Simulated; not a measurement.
**A two-dimensional sheet of Ta₂N of the M2X type: thickness against lattice constant**

A grid of calculations on a two-dimensional sheet of Ta₂N of the M2X type (3 atoms in the cell), to see where the energy is lowest and how it rises around there.

Method: DFT PBE+D3(BJ), scalar-relativistic, plane waves, PAW.

19 further runs of the same task are left out: 19 set aside as unsound or not needed.

## Step 1: The starting structure

Symmetry: P-3m1, No. 164, trigonal system. The conventional cell has a = 3.071 Å, b = 3.071 Å, c = 30.000 Å, α = 90.00°, β = 90.00°, γ = 120.00°. Around Ta (site symmetry 3m) lie 3 N at 2.13 Å. Around N (site symmetry -3m) lie 6 Ta at 2.13 Å.

Structure file:

```cif
data_structure
_symmetry_space_group_name_H-M 'P-3m1'
_symmetry_Int_Tables_number 164
_cell_length_a 3.0709
_cell_length_b 3.0709
_cell_length_c 30.0000
_cell_angle_alpha 90.000
_cell_angle_beta 90.000
_cell_angle_gamma 120.000
_cell_volume 245.00
loop_
_atom_site_label
_atom_site_type_symbol
_atom_site_symmetry_multiplicity
_atom_site_Wyckoff_symbol
_atom_site_fract_x
_atom_site_fract_y
_atom_site_fract_z
_atom_site_occupancy
Ta1 Ta 2 d 0.33333 0.66667 0.53928 1
N1 N 1 b 0.00000 0.00000 0.50000 1
```

This sheet was relaxed beforehand with the same method; its gap on the mesh is none (metal).

## Step 2: Plan of the scan

Atoms count from 1 in the order of the input.

The lattice constant and the thickness of a sheet are varied, nothing relaxed.

First coordinate, lattice constant a of the sheet (both vectors scaled alike): 7 values from 2.948 to 3.194 Å. Second coordinate, thickness: height of Ta1 above Ta2, all heights scaled alike: 7 values from 2.234 to 2.480 Å.

Nothing else is relaxed. Points are written as (first, second).

Of the runs on the grid, 8 are shown in the steps below; the others differ only in the two coordinates.

## Step 3: The run at (2.948 Å, 2.234 Å)

Along c the cell is not periodic, so the sheet has no images above or below.

Contents of input.yaml:

```yaml
crystal:
  lattice:
    - [2.948, 0.0, 0.0]
    - [-1.474, 2.5530428904, 0.0]
    - [0.0, 0.0, 30.0]
  atoms:
    - { symbol: Ta, position: [0.3333333333, 0.6666666667, 0.5372333333] }
    - { symbol: Ta, position: [0.6666666667, 0.3333333333, 0.4627666667] }
    - { symbol: "N", position: [0.0, 0.0, 0.5] }
  periodic: [true, true, false]
basis:
  ecutwfc: 420
kpoints:
  mp_grid: { grid: [15, 15, 1] }
hamiltonian:
  xc: pbe
  pseudopotentials: { kind: paw, paw: { folder: soft_1 } }
  dispersion: d3bj
scf:
  occupations: { method: gaussian, width: 0.1 }
output:
  forces: true
  stress: true
  eigenvalues: true
```

Started as:

```sh
dft run input.yaml --threads 1 --pin off --max-ram 3072MiB --backend cpu --events-out ev --progress --plain --runs-dir out
```

Log, shortened:

```text
Warning: RAYON_NUM_THREADS=1 ignored (pool sized by the plan → 1); use --threads N
[...]
Pseudopotentials: kind: paw
Pseudopotential: Ta, paw, valence charge 13, recommended cutoff 420 eV (normal), <dir>
Pseudopotential: N, paw, valence charge 5, recommended cutoff 420 eV (normal), <dir>
Functional definition: PBE
[...]
Crystal: 3 atoms, lattice volume = 225.791 Å³
Basis set: ecut = 420 eV, 4337 PW (Γ), exchange–correlation on 40×40×432 points (8 copies of the dense FFT grid, shifted against one another)
Bands: 20, of which v1, the nominal top of the filled ones, is band 16 counted from 1 (15 counted from 0)
Symmetry: 12 space group operations
Space group: P-3m1 (ITA 164), of the structure as read, at distance tolerance 6.1e-5 Å
k-points: 27 of 225
[...]
SCF iter   1: F=—  HF=-20253.002074 eV  |F-HF|=—  |Δ(HF+E_count)|=         —  Δρ=5.57e-2  dr2=1.49e1  ethr=3.10e-3  ⟨swp⟩=12.7  Hψ=4643  notcnv=0
[...]
SCF iter   8: F=-20250.039031 eV  HF=-20250.039031 eV  |F-HF|=1.91e-7  |Δ(HF+E_count)|=   8.22e-7  Δρ=6.08e-6  dr2=8.60e-8  ethr=3.23e-10  ⟨swp⟩=14.8  Hψ=5442  notcnv=0
[...]
SCF converged after 8 iterations
Free energy (F): -20250.039031 eV
[...]
E sigma→0 (E₀):  -20250.035296 eV
Entropy (-TS):   -0.007470 eV (-2.490 meV/atom)
Fermi energy:    -4.901438 eV
[...]
--- Forces (eV/Å), atoms counted from 1 ---
  atom   1  Ta     0.00000000     0.00000000     3.42569087
  atom   2  Ta    -0.00000000    -0.00000000    -3.42569087
  atom   3  N      0.00000000     0.00000000     0.00000000
[...]
--- 2D stress c σ (N/m, compression-positive) ---
       24.146849       0.000000       0.000000
        0.000000      24.146849       0.000000
        0.000000       0.000000       0.000000
  P = ½ c Tr σ = 24.1468 N/m
--- Band table (eV; the first three rows and the last of 27) ---
  k-point 0: bands = ["-73.1885", "-73.0741", "-40.6290", "-39.4836", "-39.3320", "-39.3320", "-39.2071", "-39.2071", "-23.0125", "-14.5690", "-12.4201", "-12.4201", "-7.5429", "-6.0330", "-5.8899", "-5.6913", "-5.6913", "-3.3246", "-3.1562", "-3.1562"]
[...]
```

Run time: 7.1 s. Hardware: 1 thread of Arm Neoverse V2, shared host; peak memory 0.44 GiB.

From the log: work function 4.90 eV.

## Step 4: Point (2.948 Å, 2.398 Å)

input.yaml: that of step 3 with these lines changed.

```diff
@@ -6,4 +6,4 @@
   atoms:
-    - { symbol: Ta, position: [0.3333333333, 0.6666666667, 0.5372333333] }
-    - { symbol: Ta, position: [0.6666666667, 0.3333333333, 0.4627666667] }
+    - { symbol: Ta, position: [0.3333333333, 0.6666666667, 0.5399666667] }
+    - { symbol: Ta, position: [0.6666666667, 0.3333333333, 0.4600333333] }
     - { symbol: "N", position: [0.0, 0.0, 0.5] }
```

Started as:

```sh
dft run input.yaml --threads 1 --pin off --max-ram 3072MiB --backend cpu --events-out ev --progress --plain --runs-dir out
```

Log, shortened:

```text
[...]
SCF converged after 9 iterations
Free energy (F): -20250.409811 eV
[...]
E sigma→0 (E₀):  -20250.401865 eV
Entropy (-TS):   -0.015890 eV (-5.297 meV/atom)
Fermi energy:    -4.937104 eV
[...]
--- Forces (eV/Å), atoms counted from 1 ---
  atom   1  Ta     0.00000000     0.00000000     1.40849637
  atom   2  Ta    -0.00000000    -0.00000000    -1.40849637
  atom   3  N     -0.00000000     0.00000000     0.00000000
[...]
--- 2D stress c σ (N/m, compression-positive) ---
       15.273470       0.000000       0.000000
        0.000000      15.273470       0.000000
        0.000000       0.000000       0.000000
  P = ½ c Tr σ = 15.2735 N/m
--- Band table (eV; the first three rows and the last of 27) ---
  k-point 0: bands = ["-73.3541", "-73.2895", "-40.6071", "-39.7807", "-39.4259", "-39.4259", "-39.3562", "-39.3562", "-22.8908", "-14.2688", "-11.7228", "-11.7228", "-8.0149", "-6.1104", "-6.0336", "-5.4285", "-5.4285", "-3.7040", "-3.2046", "-3.2046"]
[...]
```

It took 7.1 s on 1 thread of Arm Neoverse V2, shared host; peak memory 0.44 GiB.

From the log: work function 4.94 eV.

## Step 5: Grid point (3.112 Å, 2.234 Å)

Contents of input.yaml:

```yaml
crystal:
  lattice:
    - [3.112, 0.0, 0.0]
    - [-1.556, 2.6950710566, 0.0]
    - [0.0, 0.0, 30.0]
  atoms:
    - { symbol: Ta, position: [0.3333333333, 0.6666666667, 0.5372333333] }
    - { symbol: Ta, position: [0.6666666667, 0.3333333333, 0.4627666667] }
    - { symbol: "N", position: [0.0, 0.0, 0.5] }
  periodic: [true, true, false]
basis:
  ecutwfc: 420
kpoints:
  mp_grid: { grid: [15, 15, 1] }
hamiltonian:
  xc: pbe
  pseudopotentials: { kind: paw, paw: { folder: soft_1 } }
  dispersion: d3bj
scf:
  occupations: { method: gaussian, width: 0.1 }
output:
  forces: true
  stress: true
  eigenvalues: true
```

Started as:

```sh
dft run input.yaml --threads 1 --pin off --max-ram 3072MiB --backend cpu --events-out ev --progress --plain --runs-dir out
```

Log, shortened:

```text
[...]
SCF converged after 8 iterations
Free energy (F): -20250.613450 eV
[...]
E sigma→0 (E₀):  -20250.609313 eV
Entropy (-TS):   -0.008274 eV (-2.758 meV/atom)
Fermi energy:    -4.810453 eV
[...]
--- Forces (eV/Å), atoms counted from 1 ---
  atom   1  Ta     0.00000000     0.00000000     0.94520406
  atom   2  Ta    -0.00000000    -0.00000000    -0.94520406
  atom   3  N     -0.00000000     0.00000000     0.00000000
[...]
--- 2D stress c σ (N/m, compression-positive) ---
       -0.322618       0.000000       0.000000
        0.000000      -0.322618       0.000000
        0.000000       0.000000       0.000000
  P = ½ c Tr σ = -0.3226 N/m
--- Band table (eV; the first three rows and the last of 27) ---
  k-point 0: bands = ["-73.3235", "-73.2412", "-40.4387", "-39.6147", "-39.5702", "-39.5702", "-39.4500", "-39.4500", "-22.3089", "-13.5394", "-11.7469", "-11.7469", "-7.3254", "-5.7846", "-5.6112", "-5.6112", "-5.2619", "-3.2970", "-3.2970", "-3.2705"]
[...]
```

It took 7.2 s on 1 thread of Arm Neoverse V2, shared host; peak memory 0.47 GiB.

Read from this run: work function 4.81 eV.

## Step 6: Grid point (3.112 Å, 2.316 Å)

input.yaml: that of step 5 with these lines changed.

```diff
@@ -6,4 +6,4 @@
   atoms:
-    - { symbol: Ta, position: [0.3333333333, 0.6666666667, 0.5372333333] }
-    - { symbol: Ta, position: [0.6666666667, 0.3333333333, 0.4627666667] }
+    - { symbol: Ta, position: [0.3333333333, 0.6666666667, 0.5386] }
+    - { symbol: Ta, position: [0.6666666667, 0.3333333333, 0.4614] }
     - { symbol: "N", position: [0.0, 0.0, 0.5] }
```

Started as:

```sh
dft run input.yaml --threads 1 --pin off --max-ram 3072MiB --backend cpu --events-out ev --progress --plain --runs-dir out
```

Log, shortened:

```text
[...]
SCF converged after 8 iterations
Free energy (F): -20250.651926 eV
[...]
E sigma→0 (E₀):  -20250.648540 eV
Entropy (-TS):   -0.006772 eV (-2.257 meV/atom)
Fermi energy:    -4.839494 eV
[...]
--- Forces (eV/Å), atoms counted from 1 ---
  atom   1  Ta    -0.00000000     0.00000000     0.00494520
  atom   2  Ta     0.00000000    -0.00000000    -0.00494520
  atom   3  N     -0.00000000    -0.00000000     0.00000000
[...]
--- 2D stress c σ (N/m, compression-positive) ---
       -3.272845       0.000000       0.000000
        0.000000      -3.272845       0.000000
        0.000000       0.000000       0.000000
  P = ½ c Tr σ = -3.2728 N/m
--- Band table (eV; the first three rows and the last of 27) ---
  k-point 0: bands = ["-73.4461", "-73.3840", "-40.4849", "-39.7836", "-39.6578", "-39.6578", "-39.5671", "-39.5671", "-22.2467", "-13.4451", "-11.4676", "-11.4676", "-7.4773", "-5.8117", "-5.5266", "-5.4918", "-5.4918", "-3.4224", "-3.4048", "-3.4048"]
[...]
```

Wall time 7.7 s (1 thread of Arm Neoverse V2, shared host); peak memory 0.47 GiB.

Read from this run: work function 4.84 eV.

## Step 7: Point (3.112 Å, 2.398 Å)

input.yaml: that of step 6 with these lines changed.

```diff
@@ -6,4 +6,4 @@
   atoms:
-    - { symbol: Ta, position: [0.3333333333, 0.6666666667, 0.5386] }
-    - { symbol: Ta, position: [0.6666666667, 0.3333333333, 0.4614] }
+    - { symbol: Ta, position: [0.3333333333, 0.6666666667, 0.5399666667] }
+    - { symbol: Ta, position: [0.6666666667, 0.3333333333, 0.4600333333] }
     - { symbol: "N", position: [0.0, 0.0, 0.5] }
```

Started as:

```sh
dft run input.yaml --threads 1 --pin off --max-ram 3072MiB --backend cpu --events-out ev --progress --plain --runs-dir out
```

Log, shortened:

```text
Warning: RAYON_NUM_THREADS=1 ignored (pool sized by the plan → 1); use --threads N
[...]
[... 4 set-up lines as earlier in the session ...]
[...]
Crystal: 3 atoms, lattice volume = 251.612 Å³
Basis set: ecut = 420 eV, 4901 PW (Γ), exchange–correlation on 48×48×432 points (8 copies of the dense FFT grid, shifted against one another)
Bands: 20, of which v1, the nominal top of the filled ones, is band 16 counted from 1 (15 counted from 0)
[... 1 set-up line as earlier in the session ...]
Space group: P-3m1 (ITA 164), of the structure as read, at distance tolerance 6.3e-5 Å
k-points: 27 of 225
[...]
SCF iter   1: F=—  HF=-20253.040827 eV  |F-HF|=—  |Δ(HF+E_count)|=         —  Δρ=4.95e-2  dr2=1.22e1  ethr=3.10e-3  ⟨swp⟩=11.1  Hψ=4033  notcnv=0
[...]
SCF iter   8: F=-20250.616412 eV  HF=-20250.616412 eV  |F-HF|=4.72e-8  |Δ(HF+E_count)|=   7.51e-8  Δρ=3.53e-6  dr2=3.59e-8  ethr=3.23e-10  ⟨swp⟩=15.7  Hψ=4422  notcnv=0
[...]
SCF converged after 8 iterations
Free energy (F): -20250.616412 eV
[...]
E sigma→0 (E₀):  -20250.613473 eV
Entropy (-TS):   -0.005878 eV (-1.959 meV/atom)
Fermi energy:    -4.853653 eV
[...]
--- Forces (eV/Å), atoms counted from 1 ---
  atom   1  Ta    -0.00000000     0.00000000    -0.84035201
  atom   2  Ta     0.00000000    -0.00000000     0.84035201
  atom   3  N      0.00000000     0.00000000     0.00000000
[...]
--- 2D stress c σ (N/m, compression-positive) ---
       -5.761839       0.000000       0.000000
        0.000000      -5.761839       0.000000
        0.000000       0.000000       0.000000
  P = ½ c Tr σ = -5.7618 N/m
--- Band table (eV; the first three rows and the last of 27) ---
  k-point 0: bands = ["-73.5405", "-73.4939", "-40.5155", "-39.9229", "-39.7199", "-39.7199", "-39.6517", "-39.6517", "-22.1582", "-13.3321", "-11.1696", "-11.1696", "-7.6454", "-5.8313", "-5.6963", "-5.3736", "-5.3736", "-3.5743", "-3.4614", "-3.4614"]
[...]
```

It took 7.4 s on 1 thread of Arm Neoverse V2, shared host; peak memory 0.47 GiB.

This gives work function 4.85 eV.

(Part 1 of 2 ends here.)
